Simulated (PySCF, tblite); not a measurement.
# C₄H₉BrGeO: geometry, infrared bands and NMR shifts

Aim: predict the infrared bands and NMR shifts of C₄H₉BrGeO (`BrC[CH2][GeH]1[CH2]O[CH2]1`).

Computed with tblite 0.8.0 and PySCF 2.14.0, with density-fitted response routines of our own, on a single molecule in the gas phase. Atoms are numbered from 0 throughout.

**1. The starting structure**

16 atoms, charge 0, multiplicity 1; geometry from: force field or distance geometry start.

Bonds of the start (Å): Br0–C1 1.93, C1–C2 1.49, C2–Ge3 1.92, Ge3–C4 1.90, C4–O5 1.41, O5–C6 1.38, C6–Ge3 1.96, C1–H7 1.12, C1–H8 1.12, C2–H9 1.12, C2–H10 1.11, Ge3–H11 1.55, C4–H12 1.13, C4–H13 1.12, C6–H14 1.10, C6–H15 1.10.

**2. Optimising the geometry with GFN2-xTB**

The job: settings as JSON, then the geometry in Å.

```
{"job": {"kind": "relax", "xc": "GFN2-xTB", "basis": "xTB"}, "charge": 0, "multiplicity": 1}
Br     2.625900     1.804100     0.010300
C      2.419800    -0.025000     0.595000
C      1.143200    -0.631600     0.135200
Ge    -0.462500     0.253900     0.708100
C     -1.533200     1.165900    -0.574500
O     -2.552300     0.188700    -0.483300
C     -1.998500    -0.863100     0.216600
H      2.597500    -0.137200     1.696300
H      3.250700    -0.603600     0.121000
H      1.097900    -1.678700     0.533600
H      1.117900    -0.735900    -0.965100
H     -0.499600     0.800800     2.158500
H     -1.954000     2.162700    -0.234300
H     -1.066400     1.212500    -1.595200
H     -2.503200    -1.178900     1.138100
H     -1.690800    -1.725500    -0.401800
```

Command:

```sh
$ OMP_NUM_THREADS=1 python probes_run.py task.json out
```

One launch serves the whole session: the jobs run in the order shown.

**Question.** This job is followed by: GFN2-xTB harmonic vibrations, gas phase; GIAO PBE0/pcSseg-1 NMR shielding, non-relativistic, gas phase. Predict these results of the whole session: strongest single infrared mode (GFN2-xTB); zero-point energy (GFN2-xTB); 13C shifts against TMS (PBE0/pcSseg-1, means over atoms taken as alike); 1H shifts against TMS (PBE0/pcSseg-1, means over atoms taken as alike); 79Br shifts against HBr (PBE0/pcSseg-1); 73Ge shifts against GeMe4 (PBE0/pcSseg-1); 17O shifts against H2O (PBE0/pcSseg-1).

**Answer**, as computed:

```
                                                               quantity                             value
                              strongest single infrared mode (GFN2-xTB)             1784 cm⁻¹, 426 km/mol
                                           zero-point energy (GFN2-xTB)                     73.6 kcal/mol
13C shifts against TMS (PBE0/pcSseg-1, means over atoms taken as alike)              80.8, 46.0, 29.7 ppm
 1H shifts against TMS (PBE0/pcSseg-1, means over atoms taken as alike)  6.00, 5.04, 4.63, 3.88, 1.95 ppm
                                79Br shifts against HBr (PBE0/pcSseg-1)                           367 ppm
                              73Ge shifts against GeMe4 (PBE0/pcSseg-1)                             1 ppm
                                 17O shifts against H2O (PBE0/pcSseg-1)                          45.5 ppm
```

In words: The optimisation took 60 steps and gained 0.683 eV; among the close pairs (by a distance rule), Ge3–C4 changed most, from 1.903 to 2.011 Å. No mode is imaginary among the 42: a minimum at this level. The strongest single mode, at 1784 cm⁻¹, moves mainly H11. GFN2-xTB is a fitted tight-binding method: band positions and strengths are rough. Its intensities can rank the bands wrongly. C1 stands next to heavy halogen, whose spin-orbit shielding this run leaves out, so the computed shift lies too far downfield, most of all for carbon beside Br or I. At PBE0/pcSseg-1: Shielding is most anisotropic at Br0 (span 1236 ppm, paramagnetic term -869 ppm). Spin-orbit coupling is left out, which matters for shieldings and couplings at and beside the heavy atoms.

Wall time with 16 atoms in the input: PBE0/pcSseg-1 NMR shielding in PySCF, 45 s, on one thread of Arm Neoverse V2. Time covers all that its run computed. The hosts were shared, so times are rough.
